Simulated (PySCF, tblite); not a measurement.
# C₅H₉NSeSi: geometry, infrared bands and NMR shifts

What infrared bands and NMR shifts should C₅H₉NSeSi (`C#C[Si@H](NC)[Se]C=C`) show?

The runs use tblite 0.8.0 and PySCF 2.14.0, with density-fitted response routines of our own; the level of theory stands in each step. All values are computed, except where a source is named. Atoms count from 0, in the outputs and in this text.

## (1) The molecule as given

17 atoms, charge 0, multiplicity 1; geometry from: force field or distance geometry start.

Bonds of the start (Å): C0–C1 1.19, C1–Si2 1.81, Si2–N3 1.76, N3–C4 1.42, Si2–Se5 2.27, Se5–C6 1.93, C6–C7 1.34, C0–H8 1.08, Si2–H9 1.46, N3–H10 1.05, C4–H11 1.12, C4–H12 1.09, C4–H13 1.12, C6–H14 1.10, C7–H15 1.07, C7–H16 1.11.

## (2) Geometry optimisation with GFN2-xTB

What the job is given:

```
{"job": {"kind": "relax", "xc": "GFN2-xTB", "basis": "xTB"}, "charge": 0, "multiplicity": 1}
C     -1.112700     2.724300     1.134100
C     -0.834300     1.688600     0.618000
Si    -0.361600     0.097300    -0.115200
N     -1.675100    -1.062900     0.000400
C     -2.982900    -0.617800    -0.332500
Se     1.381400    -0.751000     1.059000
C      2.988800    -0.035700     0.271400
C      3.823100    -0.930800    -0.276300
H     -1.385700     3.655800     1.606000
H      0.056700     0.276200    -1.507600
H     -1.433000    -1.920400    -0.548800
H     -3.552800    -0.419000     0.608000
H     -2.937800     0.288500    -0.944400
H     -3.491500    -1.455800    -0.871800
H      3.211000     1.038200     0.280000
H      4.725300    -0.554200    -0.718600
H      3.574300    -2.009200    -0.271700
```

Started as:

```
$ OMP_NUM_THREADS=1 python probes_run.py task.json out
```

The driver reads the jobs from task.json and runs them one after another.

Output:

```text
step      E/eV     max force
  0    -626.41651    2.320
  1    -626.51696    3.427
  2    -626.55773    2.697
  3    -626.62337    0.658
  4    -626.65096    0.383
  5    -626.68809    0.670
  6    -626.70884    0.315
  7    -626.72562    0.276
  8    -626.74350    0.359
  9    -626.76066    0.363
 10    -626.77664    0.309
 11    -626.79220    0.316
 12    -626.80756    0.319
 13    -626.82436    0.417
 14    -626.84392    0.493
 15    -626.86427    0.536
 16    -626.85919    1.172
 17    -626.88358    0.471
 18    -626.88793    0.176
 19    -626.89283    0.213
 20    -626.89558    0.196
 21    -626.89968    0.190
 22    -626.90346    0.161
 23    -626.90730    0.163
 24    -626.91025    0.144
 25    -626.91314    0.172
 26    -626.91624    0.167
 27    -626.91893    0.117
 28    -626.92088    0.110
 29    -626.92216    0.149
 30    -626.92369    0.110
 31    -626.92534    0.131
 32    -626.92736    0.104
 33    -626.92856    0.085
 34    -626.93047    0.113
 35    -626.93271    0.140
 36    -626.93556    0.168
 37    -626.93801    0.139
 38    -626.93996    0.104
 39    -626.94190    0.101
 40    -626.94469    0.130
 41    -626.94789    0.134
 42    -626.95039    0.144
 43    -626.95237    0.116
 44    -626.95414    0.116
 45    -626.95594    0.105
 46    -626.95821    0.146
 47    -626.96068    0.159
 48    -626.96285    0.129
 49    -626.96463    0.131
 50    -626.96620    0.113
 51    -626.96782    0.152
 52    -626.96935    0.122
 53    -626.97065    0.086
 54    -626.97113    0.056
 55    -626.97174    0.070
 56    -626.97236    0.056
 57    -626.97304    0.056
 58    -626.97360    0.055
 59    -626.97413    0.058
 60    -626.97472    0.068
 61    -626.97535    0.064
 62    -626.97584    0.046
 63    -626.97617    0.036
 64    -626.97649    0.047
 65    -626.97696    0.057
 66    -626.97774    0.082
 67    -626.97885    0.090
 68    -626.98016    0.123
 69    -626.98156    0.094
 70    -626.98322    0.118
 71    -626.98508    0.112
 72    -626.98742    0.108
 73    -626.98924    0.101
 74    -626.99067    0.104
 75    -626.99152    0.085
 76    -626.99261    0.086
 77    -626.99371    0.104
 78    -626.99445    0.091
 79    -626.99499    0.068
 80    -626.99534    0.058
 81    -626.99569    0.050
 82    -626.99612    0.068
 83    -626.99664    0.095
 84    -626.99702    0.054
 85    -626.99720    0.057
 86    -626.99736    0.031
 87    -626.99752    0.037
 88    -626.99771    0.066
 89    -626.99800    0.070
 90    -626.99831    0.072
 91    -626.99861    0.050
 92    -626.99887    0.053
 93    -626.99913    0.066
 94    -626.99949    0.069
 95    -627.00001    0.082
 96    -627.00066    0.101
 97    -627.00140    0.096
 98    -627.00219    0.112
 99    -627.00307    0.121
100    -627.00404    0.099
101    -627.00494    0.086
102    -627.00490    0.151
103    -627.00579    0.085
104    -627.00604    0.049
105    -627.00671    0.052
106    -627.00710    0.113
107    -627.00766    0.088
108    -627.00814    0.051
109    -627.00851    0.089
110    -627.00881    0.075
111    -627.00923    0.074
112    -627.00978    0.074
113    -627.01027    0.059
114    -627.01069    0.063
115    -627.01113    0.097
116    -627.01165    0.070
117    -627.01204    0.074
118    -627.01219    0.072
119    -627.01253    0.051
120    -627.01276    0.032
121    -627.01317    0.043
122    -627.01356    0.055
123    -627.01401    0.059
124    -627.01438    0.044
125    -627.01469    0.043
126    -627.01500    0.041
127    -627.01543    0.061
128    -627.01591    0.054
129    -627.01635    0.053
130    -627.01676    0.077
131    -627.01727    0.068
132    -627.01801    0.063
133    -627.01903    0.074
134    -627.01985    0.059
135    -627.02037    0.060
136    -627.02064    0.054
137    -627.02110    0.042
138    -627.02153    0.045
139    -627.02195    0.049
140    -627.02219    0.032
141    -627.02244    0.033
142    -627.02256    0.030
143    -627.02265    0.026
144    -627.02274    0.019
145    -627.02282    0.019
146    -627.02289    0.026
147    -627.02298    0.027
148    -627.02308    0.024
149    -627.02322    0.025
150    -627.02335    0.039
151    -627.02345    0.033
152    -627.02352    0.033
153    -627.02359    0.038
154    -627.02369    0.042
155    -627.02382    0.041
156    -627.02398    0.034
157    -627.02416    0.028
158    -627.02432    0.027
159    -627.02444    0.033
160    -627.02453    0.027
161    -627.02459    0.014
162    -627.02463    0.015
163    -627.02466    0.012
164    -627.02469    0.012
165    -627.02472    0.011
166    -627.02475    0.015
167    -627.02480    0.020
168    -627.02485    0.024
169    -627.02491    0.022
170    -627.02496    0.017
171    -627.02501    0.021
172    -627.02505    0.019
173    -627.02509    0.014
174    -627.02512    0.014
175    -627.02514    0.013
176    -627.02517    0.013
177    -627.02520    0.015
178    -627.02525    0.016
179    -627.02531    0.028
180    -627.02539    0.032
181    -627.02548    0.038
182    -627.02558    0.034
183    -627.02569    0.028
184    -627.02578    0.029
185    -627.02588    0.028
186    -627.02599    0.035
187    -627.02608    0.029
188    -627.02614    0.029
189    -627.02619    0.022
190    -627.02623    0.019
191    -627.02630    0.024
192    -627.02639    0.034
193    -627.02649    0.038
194    -627.02662    0.037
195    -627.02676    0.026
196    -627.02692    0.030
197    -627.02709    0.044
198    -627.02721    0.026
199    -627.02726    0.020
200    -627.02731    0.012
201    -627.02732    0.010
```

The steps of the relaxation: (not every step is listed)

```csv
step,energy from step 0 (eV),largest force (eV/Å)
0,0.0000,2.3198
1,-0.1005,3.4271
2,-0.1412,2.6973
3,-0.2069,0.6584
4,-0.2345,0.3829
5,-0.2716,0.6697
6,-0.2923,0.3146
7,-0.3091,0.2761
8,-0.3270,0.3589
26,-0.4997,0.1666
44,-0.5376,0.1165
62,-0.5593,0.0464
80,-0.5788,0.0576
98,-0.5857,0.1117
116,-0.5951,0.0704
134,-0.6033,0.0586
152,-0.6070,0.0328
170,-0.6084,0.0173
188,-0.6096,0.0291
196,-0.6104,0.0295
197,-0.6106,0.0444
198,-0.6107,0.0264
199,-0.6107,0.0196
200,-0.6108,0.0116
201,-0.6108,0.0100
```

Close pairs (by a distance rule), those that changed most:

| bond | before (Å) | after (Å) | change (Å) |
| --- | --- | --- | --- |
| Si2–N3 | 1.756 | 1.707 | -0.049 |
| C1–Si2 | 1.815 | 1.862 | +0.047 |
| N3–H10 | 1.047 | 1.009 | -0.037 |
| Si2–Se5 | 2.266 | 2.298 | +0.032 |
| C7–H16 | 1.107 | 1.078 | -0.029 |
| Se5–C6 | 1.928 | 1.899 | -0.028 |
| C4–H13 | 1.119 | 1.091 | -0.028 |
| C0–H8 | 1.079 | 1.053 | -0.027 |

The next job starts from the end point, and lists it.

## (3) Harmonic vibrations with GFN2-xTB

What the job is given:

```
{"job": {"kind": "ir", "xc": "GFN2-xTB", "basis": "xTB"}, "charge": 0, "multiplicity": 1}
C     -0.264840     2.463984     1.180667
C     -0.358280     1.463691     0.518346
Si    -0.456149    -0.126350    -0.445083
N     -1.844656    -1.089280    -0.202246
C     -3.183100    -0.621629    -0.451249
Se     1.274892    -1.475717     0.237362
C      2.632275    -0.156082     0.085536
C      3.924376    -0.433553     0.091643
H     -0.190437     3.346701     1.749561
H     -0.333865     0.207561    -1.868556
H     -1.812387    -1.840814     0.470556
H     -3.628958    -0.151873     0.431185
H     -3.151964     0.117769    -1.247318
H     -3.820888    -1.449378    -0.765691
H      2.255342     0.855234     0.017898
H      4.663976     0.347062     0.021801
H      4.287665    -1.445297     0.165676
```

Output:

```text
mode    cm-1     km/mol
  1      24.8      0.90
  2      56.3      0.45
  3      65.9      0.35
  4      77.5      0.08
  5      90.1      3.20
  6     106.5      1.00
  7     146.3      3.09
  8     149.9      1.67
  9     245.7      4.24
 10     260.1      7.07
 11     288.2     43.64
 12     324.6      3.89
 13     397.4     47.24
 14     459.7     88.55
 15     536.1      1.23
 16     570.1     11.69
 17     616.8    208.65
 18     635.2    121.73
 19     670.1     68.32
 20     684.6    115.77
 21     694.8     77.60
 22     846.8    104.05
 23     854.8     13.14
 24     981.0     24.51
 25     997.4      4.39
 26    1069.0     45.95
 27    1107.7      1.36
 28    1168.9     77.56
 29    1235.1     58.90
 30    1358.4    112.00
 31    1378.8      5.54
 32    1425.5      2.85
 33    1490.8      4.25
 34    1500.4      4.12
 35    1636.3     70.61
 36    2193.3    110.61
 37    2195.4    176.34
 38    2926.6     58.28
 39    2981.2     57.04
 40    3036.7     13.02
 41    3041.0     26.75
 42    3088.7     10.04
 43    3118.4     28.20
 44    3350.1      0.10
 45    3439.8     16.89
```

Which atoms move in the most intense modes:

```
cm⁻¹  km/mol                                atoms
 460    88.5          H10 63 %, Si2 13 %, N3 10 %
 617   208.7                              H9 77 %
 635   121.7  Si2 33 %, C0 22 %, H9 18 %, C1 16 %
 685   115.8                     H8 78 %, C0 15 %
 847   104.0           Si2 39 %, N3 29 %, C4 14 %
1358   112.0                    H10 46 %, N3 29 %
2193   110.6            C1 44 %, C0 28 %, H9 20 %
2195   176.3                     H9 76 %, C1 12 %
```

## (4) Nuclear shieldings: PBE0/pcSseg-1

Settings changed since step 3:

```diff
@@ -1,2 +1,2 @@
-{"job": {"kind": "ir", "xc": "GFN2-xTB", "basis": "xTB"}, "charge": 0, "multiplicity": 1}
+{"job": {"kind": "nmr", "xc": "PBE0", "basis": "pcSseg-1"}, "charge": 0, "multiplicity": 1}
 C     -0.264840     2.463984     1.180667
```

Method: GIAO PBE0/pcSseg-1 NMR shielding, non-relativistic, gas phase.

Output:

```text
coarse grid: 67016 points
cycle   1  E = -2940.6172903769  dE = -1.337e-01  |g| = 8.283e-01  |ddm| = 3.999e+00
cycle   2  E = -2940.6000230940  dE =  1.727e-02  |g| = 7.018e-01  |ddm| = 1.086e+00
cycle   3  E = -2940.6832956493  dE = -8.327e-02  |g| = 1.962e-01  |ddm| = 7.179e-01
cycle   4  E = -2940.6916327221  dE = -8.337e-03  |g| = 6.184e-02  |ddm| = 2.092e-01
cycle   5  E = -2940.6924402294  dE = -8.075e-04  |g| = 2.461e-02  |ddm| = 5.982e-02
cycle   6  E = -2940.6925884619  dE = -1.482e-04  |g| = 7.156e-03  |ddm| = 2.228e-02
cycle   7  E = -2940.6926002280  dE = -1.177e-05  |g| = 2.063e-03  |ddm| = 6.559e-03
cycle   8  E = -2940.6926012201  dE = -9.922e-07  |g| = 7.559e-04  |ddm| = 2.179e-03
final grid: 140384 points
cycle   9  E = -2940.6926107596  dE =  1.843e-07  |g| = 1.191e-03  |ddm| = 2.366e-03
cycle  10  E = -2940.6926098484  dE =  9.112e-07  |g| = 2.218e-03  |ddm| = 2.671e-03
cycle  11  E = -2940.6926111057  dE = -1.257e-06  |g| = 2.944e-04  |ddm| = 1.735e-03
cycle  12  E = -2940.6926111266  dE = -2.084e-08  |g| = 5.386e-05  |ddm| = 2.370e-04
cycle  13  E = -2940.6926111273  dE = -7.494e-10  |g| = 4.495e-06  |ddm| = 4.199e-05
converged SCF energy = -2940.6926111273

GIAO shielding tensors (ppm)
atom      isotropic    diamagn.    paramagn.     s11        s22        s33       span
  0 C       85.048     260.822    -175.774     -0.454     12.853    242.743    243.197
  1 C       95.990     264.935    -168.945     -5.107      3.636    289.439    294.546
  2 Si     382.876     880.555    -497.679    340.163    365.689    442.776    102.613
  3 N      247.317     324.818     -77.501    211.965    257.168    272.820     60.855
  4 C      155.289     239.741     -84.452    131.446    147.363    187.059     55.613
  5 Se    1802.739    3003.322   -1200.583   1339.986   1723.665   2344.567   1004.581
  6 C       47.587     258.478    -210.891    -60.833     52.003    151.591    212.425
  7 C       61.055     251.184    -190.129    -59.272     82.877    159.560    218.832
  8 H       29.618      33.506      -3.888     24.344     24.919     39.592     15.248
  9 H       26.214      29.289      -3.075     23.386     23.715     31.541      8.155
 10 H       31.456      33.847      -2.391     20.953     32.798     40.618     19.665
 11 H       28.601      26.741       1.860     23.163     26.807     35.833     12.670
 12 H       29.127      27.100       2.028     25.061     27.241     35.080     10.019
 13 H       28.773      25.306       3.467     23.199     26.502     36.618     13.418
 14 H       25.051      32.839      -7.788     20.234     24.776     30.143      9.909
 15 H       25.732      28.409      -2.678     21.527     24.475     31.193      9.666
 16 H       25.931      30.330      -4.399     21.966     23.923     31.903      9.937
```

It took 86 s on 1 thread of Arm Neoverse N1, shared host; peak memory 1 GiB.

The references, computed at this level on geometries of the same kind, shield at (ppm): 1H TMS 31.72, 13C TMS 186.9, 29Si TMS 349.2, 15N NH3 267.7, 77Se Me2Se 1758. Their shielding less the atom's gives the shift. The references are single molecules in the gas phase, so shifts against H2O, NH3, PH3, H3PO4 or CFCl3 are not on the usual liquid scales and can be off by tens of ppm. Atoms listed in one row are averaged.

```
        atoms                               environment  σ (ppm)  δ (ppm)
           C6                                 alkene CH     47.6    139.3
           C7                      terminal =CH2 carbon     61.1    125.9
           C0                    terminal alkyne carbon     85.0    101.9
           C1                             alkyne carbon     96.0     90.9
           C4                 methyl carbon bonded to N    155.3     31.6
          H14                  hydrogen on an alkene CH    25.05     6.67
          H15        hydrogen on a terminal =CH2 carbon    25.73     5.99
          H16        hydrogen on a terminal =CH2 carbon    25.93     5.79
           H9  hydrogen on a silicon bonded to C, N, Se    26.21     5.50
H11, H12, H13   hydrogen on a methyl carbon bonded to N    28.83     2.88
           H8      hydrogen on a terminal alkyne carbon    29.62     2.10
          H10    hydrogen on a nitrogen bonded to C, Si    31.46     0.26
          Si2             silicon bonded to C, N, Se, H    382.9    -33.7
           N3               nitrogen bonded to C, Si, H    247.3     20.4
          Se5                  selenium bonded to C, Si     1803      -44
```

The run also stored atomic charges by several schemes (e):

```
atoms  Mulliken    IAO  Hirshfeld  ESP fit
   C0     -0.20  -0.18      -0.08    -0.48
   C1     -0.19  -0.36      -0.16     0.14
  Si2      0.93   0.93       0.36    -0.12
   N3     -0.69  -0.67      -0.24    -0.29
   C4     -0.09  -0.30      -0.06    -0.36
  Se5     -0.29  -0.05      -0.03    -0.12
   C6     -0.31  -0.26      -0.07    -0.07
   C7     -0.13  -0.33      -0.12    -0.48
```

Mayer bond orders: C0–C1 2.56, C1–Si2 0.83, Si2–N3 1.07, N3–C4 0.96, Si2–Se5 0.90, Se5–C6 1.05, C6–C7 1.93.

Orbitals, density, ELF and potential are computed afterwards from the orbital file.

Frontier orbitals at PBE0/pcSseg-1, with the share of their density that lies nearest to each atom:

```csv
orbital,energy (eV),lies on
HOMO,-6.24,Se5 61 %; C7 17 %; C6 7 %
LUMO,-0.71,"C0, C1 about 17 % each; Si2 18 %; Se5 16 %"
```

ELF in a plane through or near 7 of the atoms.

Ten even steps from '0' (0.00) to '9' (1.00):
```
0000000000000000000000000000
0000000000000000000000000000
0000000000000310000000000000
0000000000018993000000000000
0000000000029995100000000000
0000000000036326520000000000
0000000000057548630000000000
0000000001026626620011000000
0000420058502788300499500000
0004985468601443321699600000
0003783741746702877445200000
0000274566622845787679930000
0000899702432621685189960000
0000699203888610231018600000
0000011002787400000000000000
0000000000122000000000000000
0000000000000000000000000000
0000000000000000000000000000
0000000000000000000000000000
0000000000000000000000000000
```
The map spans 14.5 Å across and 12.7 Å up, centred on the molecule. Atoms in the plane (x, y in Å): C0 (0.0, 2.7), C1 (0.2, 1.6), N3 (1.9, -0.9), C6 (-2.6, -0.3), C7 (-3.9, -0.7), H8 (-0.1, 3.7), H16 (-4.2, -1.6).

On the surface of density 0.002 e/bohr³ the electrostatic potential runs from -0.95 V near Se5 to 1.60 V near H8.

## (5) Results

```
                                                              quantity                                         value
                             strongest single infrared mode (GFN2-xTB)                          617 cm⁻¹, 209 km/mol
                                          zero-point energy (GFN2-xTB)                                 76.5 kcal/mol
                                13C shifts against TMS (PBE0/pcSseg-1)           139.3, 125.9, 101.9, 90.9, 31.6 ppm
1H shifts against TMS (PBE0/pcSseg-1, means over atoms taken as alike)  6.67, 5.99, 5.79, 5.50, 2.88, 2.10, 0.26 ppm
                               29Si shifts against TMS (PBE0/pcSseg-1)                                     -33.7 ppm
                                15N shifts against NH3 (PBE0/pcSseg-1)                                      20.4 ppm
                             77Se shifts against Me2Se (PBE0/pcSseg-1)                                       -44 ppm
                                 surface potential, least and greatest                            -0.95 V and 1.60 V
```

**Reading.** Over 201 steps the energy fell by 0.611 eV; of the close pairs, Si2–N3 changed most, 1.756 to 1.707 Å. No mode is imaginary among the 45: a minimum at this level. The strongest single mode, at 617 cm⁻¹, moves mainly H9. GFN2-xTB is a fitted tight-binding method: band positions and strengths are rough. Its intensities can rank the bands wrongly. The most deshielded carbon is C6 (alkene CH), at 139.3 ppm: an sp2 carbon of a C=C bond. H14 (hydrogen on an alkene CH) lies farthest downfield among hydrogen, at 6.67 ppm; attached to an sp2 carbon and in the plane of the double bond. At PBE0/pcSseg-1: Shielding is most anisotropic at Se5 (span 1005 ppm, paramagnetic term -1201 ppm). At PBE0/pcSseg-1, counted by nearest atom on the grid, the HOMO lies on Se5 61 %; C7 17 %, the LUMO on C0, C1 about 17 % each; Si2 18 %. Spin-orbit coupling is left out, which matters for shieldings and couplings at and beside the heavy atoms.
